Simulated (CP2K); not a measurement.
Settings test, CP2K on Ga$_{2}$AsN

Simulated with CP2K 2026.2. This is a test of settings. The cell was built from a prototype and was relaxed with r2SCAN in plane waves (unnamed code). It may be hypothetical. All runs are without spin polarisation.

The symmetry is P-4m2 (No. 115, tetragonal); a = 3.604 Å, c = 5.064 Å in the conventional setting, 16.44 Å³ an atom. N is surrounded by 4 Ga at 2.06 Å; Ga is surrounded by 2 N at 2.06 Å and 2 As at 2.36 Å; As is surrounded by 4 Ga at 2.36 Å.

The base run uses PBE in the SZV-MOLOPT-SR basis.

```
&GLOBAL
 PROJECT run
 RUN_TYPE ENERGY_FORCE
 PRINT_LEVEL LOW
&END GLOBAL
&FORCE_EVAL
 METHOD QS
 STRESS_TENSOR ANALYTICAL
 &DFT
  BASIS_SET_FILE_NAME BASIS_MOLOPT
  POTENTIAL_FILE_NAME GTH_POTENTIALS
  &QS
   EXTRAPOLATION USE_GUESS
  &END QS
  &MGRID
   CUTOFF 500
   REL_CUTOFF 50
  &END MGRID
  &XC
   &XC_FUNCTIONAL PBE
   &END XC_FUNCTIONAL
  &END XC
  &KPOINTS
   SCHEME MONKHORST-PACK 5 5 5
   SYMMETRY F
   FULL_GRID F
  &END KPOINTS
  &SCF
   ADDED_MOS 10
   EPS_SCF 1e-6
   MAX_SCF 80
   &DIAGONALIZATION
   &END DIAGONALIZATION
   &MIXING
    METHOD BROYDEN_MIXING
    ALPHA 0.3
   &END MIXING
   &SMEAR
    METHOD FERMI_DIRAC
    ELECTRONIC_TEMPERATURE [K] 232
   &END SMEAR
   &PRINT
    &ITERATION_INFO
    &END ITERATION_INFO
   &END PRINT
  &END SCF
  &PRINT
   &BAND_STRUCTURE
    FILE_NAME bands.bs
    ADDED_MOS 6
    &KPOINT_SET
     UNITS B_VECTOR
     SPECIAL_POINT 0.00000000 0.00000000 0.00000000
     NPOINTS 0
    &END KPOINT_SET
    &KPOINT_SET
     UNITS B_VECTOR
     SPECIAL_POINT 0.00000000 0.50000000 0.00000000
     NPOINTS 0
    &END KPOINT_SET
    &KPOINT_SET
     UNITS B_VECTOR
     SPECIAL_POINT 0.50000000 0.50000000 0.00000000
     NPOINTS 0
    &END KPOINT_SET
    &KPOINT_SET
     UNITS B_VECTOR
     SPECIAL_POINT 0.00000000 0.00000000 0.50000000
     NPOINTS 0
    &END KPOINT_SET
    &KPOINT_SET
     UNITS B_VECTOR
     SPECIAL_POINT 0.00000000 0.50000000 0.50000000
     NPOINTS 0
    &END KPOINT_SET
    &KPOINT_SET
     UNITS B_VECTOR
     SPECIAL_POINT 0.50000000 0.50000000 0.50000000
     NPOINTS 0
    &END KPOINT_SET
    &KPOINT_SET
     UNITS B_VECTOR
     SPECIAL_POINT 0.05000000 0.05000000 0.00000000
     NPOINTS 0
    &END KPOINT_SET
   &END BAND_STRUCTURE
  &END PRINT
 &END DFT
 &SUBSYS
  &CELL
   A 3.60393258 0.00000000 0.00000000
   B 0.00000000 3.60393258 0.00000000
   C 0.00000000 0.00000000 5.06376932
  &END CELL
  &COORD
   SCALED
   N -0.00000000 0.00000000 -0.00000000
   Ga 0.00000000 0.50000000 0.80162762
   As 0.50000000 0.50000000 0.50000000
   Ga 0.50000000 0.00000000 0.19837238
  &END COORD
  &KIND N
   BASIS_SET SZV-MOLOPT-SR-GTH
   POTENTIAL GTH-PBE
  &END KIND
  &KIND Ga
   BASIS_SET SZV-MOLOPT-SR-GTH
   POTENTIAL GTH-PBE
  &END KIND
  &KIND As
   BASIS_SET SZV-MOLOPT-SR-GTH
   POTENTIAL GTH-PBE
  &END KIND
 &END SUBSYS
 &PRINT
  &STRESS_TENSOR
  &END STRESS_TENSOR
  &FORCES
  &END FORCES
 &END PRINT
&END FORCE_EVAL
```

Command: `cp2k.psmp -i run.inp`. It took 5.8 s on 2 threads of Arm Neoverse V1, with other jobs on the host, peak memory 0.26 GiB.

It converged with no gap at the points read and a pressure of 9.49 GPa (positive in compression). Pressures on CP2K's grid carry noise of some tenths of a GPa.

Each further run moved one setting: CUTOFF (density grid cutoff in Ry); XC_FUNCTIONAL (functional, with the PBE potentials kept); EPS_SCF (SCF threshold); CHARGE (charge of the cell). Changes are from the base run, which isn't itself converged in every setting; energies of another Hamiltonian, functional, basis or charge aren't compared, and those at a high electronic temperature are mostly its entropy term. CP2K's gap is over the listed points.

```tsv
setting	how it ended	gap change (eV)	energy change (meV/atom)	pressure change (GPa)	time (s)
CUTOFF = 1000	converged	0.00	-1.2	0.01	8.7
CUTOFF = 120	converged	0.00	-1201.0	40.82	4.5
CUTOFF = 200	converged	0.00	-226.2	-0.54	4.9
XC_FUNCTIONAL = BP	converged	0.00	–	0.70	5.4
EPS_SCF = 1e-9	converged	0.00	0.0	0.00	8.2
CHARGE = 1 (poor on purpose)	converged	–	–	–	6
```

EPS_SCF = 1e-9 changes nothing that matters here.

Spin-orbit coupling is left out.
